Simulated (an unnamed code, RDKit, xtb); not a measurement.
# Isomers of [C5H7F2]+, a sample narrowed down

Which of a sample of isomers of [C5H7F2]+ (charge +1) is the most stable in the gas at 298.15 K, and what are its properties? The sample is small against all isomers, and the most stable one of this formula need not be in it.

The funnel: GFN2-xTB relaxations, single points with a density functional, relaxations at PBE0-D3(BJ)/def2-SVP, harmonic vibrations (at GFN2-xTB), and a last energy at a higher level. All values are calculated.

### Step 1. Possible bonding patterns

Isomers were taken from a list of plausible structures; this is a sample, not all of them. That gives 5 candidates.

| label | SMILES | spin |
| --- | --- | --- |
| c129 | C[C+](F)/C=C\CF | singlet |
| c151 | C=C[CH+]CC(F)F | singlet |
| c469 | C=C(F)[C+](C)CF | singlet |
| c527 | C/C=C/[C+](F)CF | singlet |
| c828 | C=C[C+](C)C(F)F | singlet |

Candidates are built by distance geometry, with a force field where one applies, in up to four conformers (letters a to d).

### Step 2. Cheap relaxation of all starts

All 16 starts are relaxed the same way. One of them, c828b (taken from a list of plausible isomers, embedded by distance geometry and MMFF94), in full:

File start.xyz:

```xyz
14
c828b
C     -2.186618    -0.065863     1.863002
C     -0.882367     0.177007     1.711583
C     -0.125691     0.128240     0.470872
C      1.375296     0.182694     0.545113
C     -0.780144     0.013832    -0.858923
F      0.091009     0.266373    -1.888789
F     -1.241571    -1.272537    -1.076860
H     -2.868168    -0.252249     0.995371
H     -2.682740    -0.010644     2.820074
H     -0.319114     0.361486     2.634805
H      1.754103    -0.684187     0.004033
H      1.682891     1.129694     0.026973
H      1.777563     0.197532     1.535187
H     -1.600458     0.702733    -0.958559
```

On the command line:

```bash
xtb start.xyz --gfn 2 --opt --chrg 1
```

The program printed, shortened:

```text
* xtb version 6.7.1
[...]
          :  # basis functions                  35          :
[...]
          :  # electrons                        40          :
[...]
          :  Hamiltonian                  GFN2-xTB          :
[...]
          :  net charge                          1          :
          :  unpaired electrons                  0          :
[...]
   *** convergence criteria satisfied after 12 iterations ***
[...]
   *** GEOMETRY OPTIMIZATION CONVERGED AFTER 17 ITERATIONS ***
[...]
   *** convergence criteria satisfied after 3 iterations ***
[...]
         ::                     SUMMARY                     ::
         :::::::::::::::::::::::::::::::::::::::::::::::::::::
         :: total energy             -23.203654074159 Eh    ::
         :: gradient norm              0.000806599158 Eh/a0 ::
         :: HOMO-LUMO gap              1.978249036933 eV    ::
         ::.................................................::
         :: SCC energy               -23.451463680938 Eh    ::
         :: -> isotropic ES            0.128961490123 Eh    ::
         :: -> anisotropic ES         -0.013894390132 Eh    ::
         :: -> anisotropic XC          0.002026871807 Eh    ::
         :: -> dispersion             -0.006976192255 Eh    ::
         :: repulsion energy           0.247809606779 Eh    ::
         :: add. restraining           0.000000000000 Eh    ::
         :: total charge               1.000000000000 e     ::
         :::::::::::::::::::::::::::::::::::::::::::::::::::::
[...]
        20        2.0000           -0.6454359             -17.5632 (HOMO)
        21                         -0.5727366             -15.5850 (LUMO)
[...]
     #   Z          covCN         q      C6AA      α(0)
     1   6          2.839     0.005    27.902     8.656
     2   6          2.892    -0.005    28.155     8.700
     3   6          2.945     0.102    25.750     8.323
     4   6          3.758    -0.140    23.256     6.875
     5   6          3.470     0.303    17.709     6.314
     6   9          0.788    -0.179    11.023     3.922
     7   9          0.787    -0.178    11.008     3.919
     8   1          0.926     0.146     1.421     1.864
     9   1          0.926     0.155     1.357     1.822
    10   1          0.925     0.134     1.508     1.921
    11   1          0.922     0.212     1.040     1.595
    12   1          0.924     0.176     1.227     1.732
    13   1          0.925     0.134     1.506     1.919
    14   1          0.921     0.136     1.488     1.908
[...]
     #   Z sym  total        # sym  WBO       # sym  WBO       # sym  WBO
 ---------------------------------------------------------------------------
     1   6      3.852 --     2      1.644     9      0.958     8      0.956
                             3      0.136
     2   6      3.976 --     1      1.644     3      1.328    10      0.939
     3   6      3.906 --     2      1.328     4      1.229     5      0.999
                             1      0.136
     4   6      3.973 --     3      1.229    13      0.961    12      0.874
                            11      0.807
     5   6      3.878 --     3      0.999     6      0.974     7      0.970
                            14      0.885
     6   9      1.085 --     5      0.974
     7   9      1.086 --     5      0.970
     8   1      0.979 --     1      0.956
     9   1      0.976 --     1      0.958
[...]
molecular dipole:
                 x           y           z       tot (Debye)
 q only:       -0.554       0.789       2.203
   full:       -0.614       0.907       2.197       6.238
molecular quadrupole (traceless):
[...]
          | TOTAL ENERGY              -23.203654074159 Eh   |
          | GRADIENT NORM               0.000806599158 Eh/α |
          | HOMO-LUMO GAP               1.978249036933 eV   |
           -------------------------------------------------
[...]
```

### Step 3. Distinct minima at GFN2-xTB

16 of the 16 relaxations converged; 1 ended on a minimum already found. 15 distinct structures remain:

| label | start | SMILES after | spin | energy (kcal/mol) |
| --- | --- | --- | --- | --- |
| c527a | drawn | C/C=C/[C+](F)CF | singlet | 0.0 |
| c527b | drawn | C/C=C/[C+](F)CF | singlet | 0.8 |
| c129a | drawn | C[C+](F)/C=C\CF | singlet | 1.7 |
| c129c | drawn | C[C+](F)/C=C\CF | singlet | 1.8 |
| c527d | drawn | C/C=C/[C+](F)CF | singlet | 4.7 |
| c129b | drawn | C[C+](F)/C=C\CF | singlet | 5.7 |
| c527c | drawn | C/C=C/[C+](F)CF | singlet | 7.3 |
| c469a | drawn | C=C(F)[C+](C)CF | singlet | 8.3 |
| c469c | drawn | C=C(F)[C+](C)CF | singlet | 8.8 |
| c469b | drawn | C=C(F)[C+](C)CF | singlet | 10.6 |
| c828b | drawn | C=C[C+](C)C(F)F | singlet | 14.1 |
| c828a | drawn | C=C[C+](C)C(F)F | singlet | 14.8 |
| c151c | drawn | C=C[CH+]CC(F)F | singlet | 15.5 |
| c151a | drawn | C=C[CH+]CC(F)F | singlet | 16.9 |
| c151d | drawn | C=C[CH+]CC(F)F | singlet | 19.9 |

### Step 4. Screening with a density functional

A choice of the minima (the low ones first, few conformers of a pattern, up to a cap) and the lowest that fell apart get a single point at r2SCAN-D4/def2-SVP on the tight-binding geometry, and one at HF/STO-3G for comparison. The lowest singlets are also tried as triplets at the same geometry (label ending in t). Within 30 kcal/mol but not screened, among others: c527d, c129b, c527c, c469b, c151d. The first, c527a:

File input.yaml:

```yaml
crystal:
  periodic: [false, false, false]
  atoms:
    - symbol: C
      position_ang: [1.643267, 0.812101, -1.189831]
    - symbol: C
      position_ang: [0.482998, 1.027269, -0.367687]
    - symbol: C
      position_ang: [-0.139848, 0.035854, 0.370466]
    - symbol: C
      position_ang: [-1.250817, 0.270173, 1.155926]
    - symbol: C
      position_ang: [-1.945418, -0.745491, 1.968541]
    - symbol: F
      position_ang: [-1.771049, 1.467656, 1.224706]
    - symbol: F
      position_ang: [-1.354917, -1.954107, 1.860736]
    - symbol: H
      position_ang: [2.459033, 1.458711, -0.837547]
    - symbol: H
      position_ang: [1.465469, 1.201623, -2.199399]
    - symbol: H
      position_ang: [1.974630, -0.222356, -1.224469]
    - symbol: H
      position_ang: [0.077849, 2.034690, -0.324248]
    - symbol: H
      position_ang: [0.240000, -0.978091, 0.350942]
    - symbol: H
      position_ang: [-2.999636, -0.841685, 1.653888]
    - symbol: H
      position_ang: [-1.953207, -0.453164, 3.033437]
basis:
  gaussian:
    orbitals: def2-SVP
hamiltonian:
  xc: r2scan
  dispersion: d4
scf:
  lower_state_search: off
total_charge: 1
```

On the command line:

```bash
dft run input.yaml --threads 4 --pin off --max-ram 7830MiB --events-out events.jsonl --progress --plain --runs-dir runs
```

The program printed, shortened:

```text
Warning: RAYON_NUM_THREADS=4 ignored (pool sized by the plan → 4); use --threads N
Functional definition: r2SCAN
  name "r2SCAN"
[...]
1492 factors; their error is unknown
[...]
mean field -10710.51334438 eV, -393.6041055594 hartree, gradient 7.5e-6 eV, S^2 0.000000; 0 other end points of the search recorded, 0 dependent functions left out
reference -10710.51335363 eV, -393.6041058992 hartree; 27, 27 occupied and 106, 106 virtual orbitals, 1492 factors
Total energy: -10710.57405931 eV, -393.6063367919 hartree
Checks for a lower state left out: stability, starts, cluster_reference, orbital_swaps, neighbouring_geometries, increment
```

Run time: 1.6 s. Hardware: 4 threads of Arm Neoverse V1, shared host; peak memory 0.16 GiB.

Relative energies in kcal/mol, each column from its lowest structure that stays in one piece:

| label | SMILES | spin | GFN2-xTB | HF/STO-3G | r2SCAN-D4/def2-SVP |
| --- | --- | --- | --- | --- | --- |
| c527a | C/C=C/[C+](F)CF | singlet | 0.0 | 0.0 | 0.0 |
| c527b | C/C=C/[C+](F)CF | singlet | 0.8 | 1.6 | 0.7 |
| c129c | C[C+](F)/C=C\CF | singlet | 1.8 | 6.5 | 2.6 |
| c129a | C[C+](F)/C=C\CF | singlet | 1.7 | 2.6 | 3.4 |
| c151c | C=C[CH+]CC(F)F | singlet | 15.5 | 15.8 | 10.3 |
| c469c | C=C(F)[C+](C)CF | singlet | 8.8 | 20.0 | 11.5 |
| c151a | C=C[CH+]CC(F)F | singlet | 16.9 | 18.3 | 11.6 |
| c469a | C=C(F)[C+](C)CF | singlet | 8.3 | 20.8 | 11.7 |
| c828b | C=C[C+](C)C(F)F | singlet | 14.1 | 18.3 | 11.8 |
| c828a | C=C[C+](C)C(F)F | singlet | 14.8 | 18.1 | 11.9 |
| c129ct | C[C+](F)/C=C\CF | triplet | – | – | 63.0 |
| c527at | C/C=C/[C+](F)CF | triplet | – | – | 63.1 |

### Step 5. Relaxing the best candidates

5 candidates are relaxed at PBE0-D3(BJ)/def2-SVP (chosen among the lowest in one piece, one conformer a pattern). The first, c527a:

File input.yaml:

```yaml
crystal:
  periodic: [false, false, false]
  atoms:
    - {symbol: C, position_ang: [1.643267, 0.812101, -1.189831]}
    - {symbol: C, position_ang: [0.482998, 1.027269, -0.367687]}
    - {symbol: C, position_ang: [-0.139848, 0.035854, 0.370466]}
    - {symbol: C, position_ang: [-1.250817, 0.270173, 1.155926]}
    - {symbol: C, position_ang: [-1.945418, -0.745491, 1.968541]}
    - {symbol: F, position_ang: [-1.771049, 1.467656, 1.224706]}
    - {symbol: F, position_ang: [-1.354917, -1.954107, 1.860736]}
    - {symbol: H, position_ang: [2.459033, 1.458711, -0.837547]}
    - {symbol: H, position_ang: [1.465469, 1.201623, -2.199399]}
    - {symbol: H, position_ang: [1.974630, -0.222356, -1.224469]}
    - {symbol: H, position_ang: [0.077849, 2.034690, -0.324248]}
    - {symbol: H, position_ang: [0.240000, -0.978091, 0.350942]}
    - {symbol: H, position_ang: [-2.999636, -0.841685, 1.653888]}
    - {symbol: H, position_ang: [-1.953207, -0.453164, 3.033437]}
basis:
  gaussian:
    orbitals: def2-SVP
total_charge: 1
hamiltonian:
  xc: pbe0
  dispersion: d3bj
scf:
  lower_state_search: off
relax:
  f_tol: 0.006
```

On the command line:

```bash
dft run input.yaml --threads 4 --pin off --max-ram 7830MiB --events-out events.jsonl --progress --plain --runs-dir runs
```

The program printed, shortened:

```text
Warning: RAYON_NUM_THREADS=4 ignored (pool sized by the plan → 4); use --threads N
[...]
Functional definition: PBE0
  name "PBE0"
[...]
1498 factors; integrals over basis functions are off by at most 3.5e-4 eV
[...]
mean field -10704.57365135 eV, -393.3858258665 hartree, gradient 3.0e-6 eV, S^2 0.000000; 0 other end points of the search recorded, 0 dependent functions left out
[...]
reference -10704.57367700 eV, -393.3858268092 hartree; 27, 27 occupied and 106, 106 virtual orbitals, 1498 factors
relax step   1: F+E_penalty+E_count = -10704.80406529 eV  Δ(F+E_penalty+E_count) = +0.000e0 eV  max|allowed force component| = 1.062e0 eV/Å  Δτ_max = 0.0000 Å  (16 SCF iters, accepted)
[...]
relax step   3: F+E_penalty+E_count = -10704.85817479 eV  Δ(F+E_penalty+E_count) = -8.121e-3 eV  max|allowed force component| = 4.613e-2 eV/Å  Δτ_max = 0.0261 Å  (21 SCF iters, accepted)
[...]
Atom 5 at    -1.738971     1.440336     1.233850 Å, force    -0.000357     0.000108     0.000032 eV/Å
Atom 6 at    -1.382571    -1.963577     1.845187 Å, force     0.000167     0.000019    -0.000013 eV/Å
Atom 7 at     2.444803     1.530450    -0.864394 Å, force     0.000218     0.000048    -0.000685 eV/Å
Atom 8 at     1.414073     1.180879    -2.217276 Å, force     0.000229     0.000209     0.000136 eV/Å
Atom 9 at     2.043396    -0.198518    -1.225947 Å, force    -0.000109     0.000165     0.000167 eV/Å
Atom 10 at     0.059085     2.012168    -0.286056 Å, force     0.000253     0.000025    -0.000021 eV/Å
Atom 11 at     0.241514    -1.031899     0.365448 Å, force     0.000026    -0.000062    -0.000340 eV/Å
Atom 12 at    -3.015580    -0.771788     1.638512 Å, force    -0.000062     0.000159    -0.000057 eV/Å
Atom 13 at    -1.958857    -0.412141     3.024527 Å, force    -0.000088    -0.000219     0.000045 eV/Å
Dipole moment:     0.285390     0.469624    -0.339350 e Å
Checks for a lower state left out: stability, starts, cluster_reference, orbital_swaps, neighbouring_geometries, increment
```

Run time: 18 s. Hardware: 4 threads of Arm Neoverse V1, shared host; peak memory 0.33 GiB.

Energy change by step (eV): 0.0000, -0.0460, -0.0541, -0.0543, -0.0545, -0.0545, -0.0546, -0.0546, -0.0547, -0.0539, -0.0547.

After the run. Bond lengths: C1–C2 1.455 Å, C2–C3 1.381 Å, C3–C4 1.388 Å, C4–C5 1.479 Å, C4–F6 1.287 Å, C5–F7 1.344 Å, C1–H8 1.108 Å, C1–H9 1.108 Å, C1–H10 1.096 Å, C2–H11 1.099 Å, C3–H12 1.093 Å, C5–H13 1.110 Å, C5–H14 1.110 Å. Some angles: C1–C2–C3 125.0°, C2–C3–C4 121.1°, C3–C4–C5 124.8°, C3–C4–F6 121.0°, C5–C4–F6 114.2°, C4–C5–F7 111.0°, C1–C2–H11 117.2°, C3–C2–H11 117.8°, C2–C1–H8 108.8°, C2–C1–H9 108.8°.

### Step 6. After refinement

| label | spin | r2SCAN-D4/def2-SVP (kcal/mol) | PBE0-D3(BJ)/def2-SVP, relaxed (kcal/mol) | time |
| --- | --- | --- | --- | --- |
| c527a | singlet | 0.0 | 0.0 | 18 s |
| c129c | singlet | 2.6 | 2.5 | 17 s |
| c151c | singlet | 10.3 | 9.6 | 23 s |
| c828b | singlet | 11.8 | 11.3 | 21 s |
| c469c | singlet | 11.5 | 11.8 | 12 s |

c527a: Bond lengths: C1–C2 1.455 Å, C2–C3 1.381 Å, C3–C4 1.388 Å, C4–C5 1.479 Å, C4–F6 1.287 Å, C5–F7 1.344 Å, C1–H8 1.108 Å, C1–H9 1.108 Å, C1–H10 1.096 Å, C2–H11 1.099 Å, C3–H12 1.093 Å, C5–H13 1.110 Å, C5–H14 1.110 Å. Some angles: C1–C2–C3 125.0°, C2–C3–C4 121.1°, C3–C4–C5 124.8°, C3–C4–F6 121.0°, C5–C4–F6 114.2°, C4–C5–F7 111.0°, C1–C2–H11 117.2°, C3–C2–H11 117.8°, C2–C1–H8 108.8°, C2–C1–H9 108.8°.

c129c: Bond lengths: C1–C2 1.457 Å, C2–C3 1.412 Å, C3–C4 1.370 Å, C4–C5 1.466 Å, C2–F6 1.287 Å, C5–F7 1.351 Å, C1–H8 1.091 Å, C1–H9 1.101 Å, C1–H10 1.109 Å, C3–H11 1.095 Å, C4–H12 1.099 Å, C5–H13 1.110 Å, C5–H14 1.111 Å. Some angles: C1–C2–C3 133.5°, C1–C2–F6 113.7°, C3–C2–F6 112.7°, C2–C3–C4 130.9°, C3–C4–C5 134.1°, C4–C5–F7 115.9°, C2–C1–H8 113.7°, C2–C1–H9 108.6°, C2–C1–H10 107.4°, C2–C3–H11 112.5°.

c151c: Bond lengths: C1–C2 1.370 Å, C2–C3 1.397 Å, C3–C4 1.455 Å, C4–C5 1.535 Å, C5–F6 1.344 Å, C5–F7 1.341 Å, C1–H8 1.096 Å, C1–H9 1.096 Å, C2–H10 1.095 Å, C3–H11 1.100 Å, C4–H12 1.100 Å, C4–H13 1.115 Å, C5–H14 1.102 Å. Some angles: C1–C2–C3 118.8°, C2–C3–C4 125.5°, C3–C4–C5 111.8°, C4–C5–F6 108.4°, C4–C5–F7 108.3°, F6–C5–F7 108.5°, C1–C2–H10 120.9°, C3–C2–H10 120.3°, C2–C1–H8 121.2°, C2–C1–H9 121.5°.

c828b: Bond lengths: C1–C2 1.370 Å, C2–C3 1.409 Å, C3–C4 1.454 Å, C3–C5 1.521 Å, C5–F6 1.333 Å, C5–F7 1.338 Å, C1–H8 1.093 Å, C1–H9 1.096 Å, C2–H10 1.094 Å, C4–H11 1.114 Å, C4–H12 1.106 Å, C4–H13 1.095 Å, C5–H14 1.112 Å. Some angles: C1–C2–C3 125.1°, C2–C3–C4 120.8°, C2–C3–C5 123.8°, C4–C3–C5 115.3°, C3–C5–F6 109.7°, C3–C5–F7 112.3°, F6–C5–F7 109.2°, C1–C2–H10 118.6°, C3–C2–H10 116.3°, C2–C1–H8 123.1°.

### Step 7. Are they minima? Harmonic frequencies

The lowest few in one piece go on as finalists. In this search the thermal terms come from GFN2-xTB at its own nearest minimum. The first, c527a:

File start.xyz:

```xyz
14
c527a
C      1.655830     0.826396    -1.195655
C      0.485992     1.001608    -0.349131
C     -0.123919    -0.002080     0.376674
C     -1.240071     0.256164     1.160680
C     -1.956369    -0.754813     1.969042
F     -1.738971     1.440336     1.233850
F     -1.382571    -1.963577     1.845187
H      2.444803     1.530450    -0.864394
H      1.414073     1.180879    -2.217276
H      2.043396    -0.198518    -1.225947
H      0.059085     2.012168    -0.286056
H      0.241514    -1.031899     0.365448
H     -3.015580    -0.771788     1.638512
H     -1.958857    -0.412141     3.024527
```

On the command line:

```bash
xtb start.xyz --gfn 2 --ohess tight --chrg 1
```

The program printed, shortened:

```text
* xtb version 6.7.1
[...]
          :  # basis functions                  35          :
[...]
          :  # electrons                        40          :
[...]
          :  Hamiltonian                  GFN2-xTB          :
[...]
          :  net charge                          1          :
          :  unpaired electrons                  0          :
[...]
   *** convergence criteria satisfied after 11 iterations ***
[...]
   *** GEOMETRY OPTIMIZATION CONVERGED AFTER 7 ITERATIONS ***
[...]
   *** convergence criteria satisfied after 3 iterations ***
[...]
         ::                     SUMMARY                     ::
         :::::::::::::::::::::::::::::::::::::::::::::::::::::
         :: total energy             -23.226179863983 Eh    ::
         :: gradient norm              0.000109544277 Eh/a0 ::
         :: HOMO-LUMO gap              2.333536393893 eV    ::
         ::.................................................::
         :: SCC energy               -23.478715712838 Eh    ::
         :: -> isotropic ES            0.117608609752 Eh    ::
         :: -> anisotropic ES         -0.012828859734 Eh    ::
         :: -> anisotropic XC          0.002585695730 Eh    ::
         :: -> dispersion             -0.006261396212 Eh    ::
         :: repulsion energy           0.252535848854 Eh    ::
         :: add. restraining           0.000000000000 Eh    ::
         :: total charge               1.000000000000 e     ::
         :::::::::::::::::::::::::::::::::::::::::::::::::::::
[...]
        20        2.0000           -0.6339000             -17.2493 (HOMO)
        21                         -0.5481442             -14.9158 (LUMO)
[...]
molecular dipole:
                 x           y           z       tot (Debye)
 q only:       -0.148       1.001       0.386
   full:       -0.279       1.165       0.443       3.247
molecular quadrupole (traceless):
[...]
          | TOTAL ENERGY              -23.226179863980 Eh   |
          | TOTAL ENTHALPY            -23.113091977237 Eh   |
          | TOTAL FREE ENERGY         -23.154887976886 Eh   |
          | GRADIENT NORM               0.000109457464 Eh/α |
[...]
```

### Step 8. Zero-point energy and free-energy terms

As xtb prints them, at 298.15 K, with its own treatment of low modes:

| label | SMILES | spin | lowest mode (cm⁻¹) | zero-point (kcal/mol) | G − E (kcal/mol) |
| --- | --- | --- | --- | --- | --- |
| c527a | C/C=C/[C+](F)CF | singlet | 107 | 65.3 | 44.7 |
| c129c | C[C+](F)/C=C\CF | singlet | 66 | 65.6 | 45.4 |
| c151c | C=C[CH+]CC(F)F | singlet | 35 | 65.5 | 44.9 |
| c828b | C=C[C+](C)C(F)F | singlet | 62 | 64.7 | 44.4 |
| c469c | C=C(F)[C+](C)CF | singlet | 68 | 64.8 | 44.7 |

### Step 9. Energies at the top level

Each finalist gets a single point at CCSD(T)/def2-SVP + MP2/def2-TZVPP - MP2/def2-SVP.

c527a, CCSD(T)/def2-SVP:

File input.yaml:

```yaml
crystal:
  periodic: [false, false, false]
  atoms:
    - symbol: C
      position_ang: [1.655830, 0.826396, -1.195655]
    - symbol: C
      position_ang: [0.485992, 1.001608, -0.349131]
    - symbol: C
      position_ang: [-0.123919, -0.002080, 0.376674]
    - symbol: C
      position_ang: [-1.240071, 0.256164, 1.160680]
    - symbol: C
      position_ang: [-1.956369, -0.754813, 1.969042]
    - symbol: F
      position_ang: [-1.738971, 1.440336, 1.233850]
    - symbol: F
      position_ang: [-1.382571, -1.963577, 1.845187]
    - symbol: H
      position_ang: [2.444803, 1.530450, -0.864394]
    - symbol: H
      position_ang: [1.414073, 1.180879, -2.217276]
    - symbol: H
      position_ang: [2.043396, -0.198518, -1.225947]
    - symbol: H
      position_ang: [0.059085, 2.012168, -0.286056]
    - symbol: H
      position_ang: [0.241514, -1.031899, 0.365448]
    - symbol: H
      position_ang: [-3.015580, -0.771788, 1.638512]
    - symbol: H
      position_ang: [-1.958857, -0.412141, 3.024527]
basis:
  gaussian: {orbitals: def2-SVP}
correlation: {method: ccsd_t, frozen_orbitals: {H: 0, C: 1, F: 1}}
total_charge: 1
```

On the command line:

```bash
dft run input.yaml --threads 4 --pin off --max-ram 7830MiB --events-out events.jsonl --progress --plain --runs-dir runs
```

The program printed, shortened:

```text
Warning: RAYON_NUM_THREADS=4 ignored (pool sized by the plan → 4); use --threads N
Functional definition: HF
  name "HF"
[...]
1352 factors; integrals over basis functions are off by at most 1.5e-3 eV
[...]
mean field -10658.48232816 eV, -391.6920009810 hartree, gradient 2.9e-6 eV, S^2 0.000000; 0 other end points of the search recorded, 0 dependent functions left out
7 core orbitals not correlated: weight in the atoms' cores, before any rotation towards them, 1.000 or more for the frozen orbitals, at most 0.000 for the correlated occupied ones
reference -10658.48232816 eV, -391.6920009810 hartree; 20, 20 occupied and 106, 106 virtual orbitals, 1352 factors
second order -27.54516141 eV of doubles, -0.00000000 eV of singles
cycle   1  -28.18383662 eV  change   -6.4e-1 eV  update   1.3e-1
[...]
cycle  11  -29.05388216 eV  change    2.7e-5 eV  update   1.9e-5
perturbative correction -0.88655886 eV, -0.0325804372 hartree
Total energy: -10688.42276918 eV, -392.7922918943 hartree
```

It took 22 s on 4 threads of Arm Neoverse V1, shared host; peak memory 1 GiB.

[end of part 1 of 2]
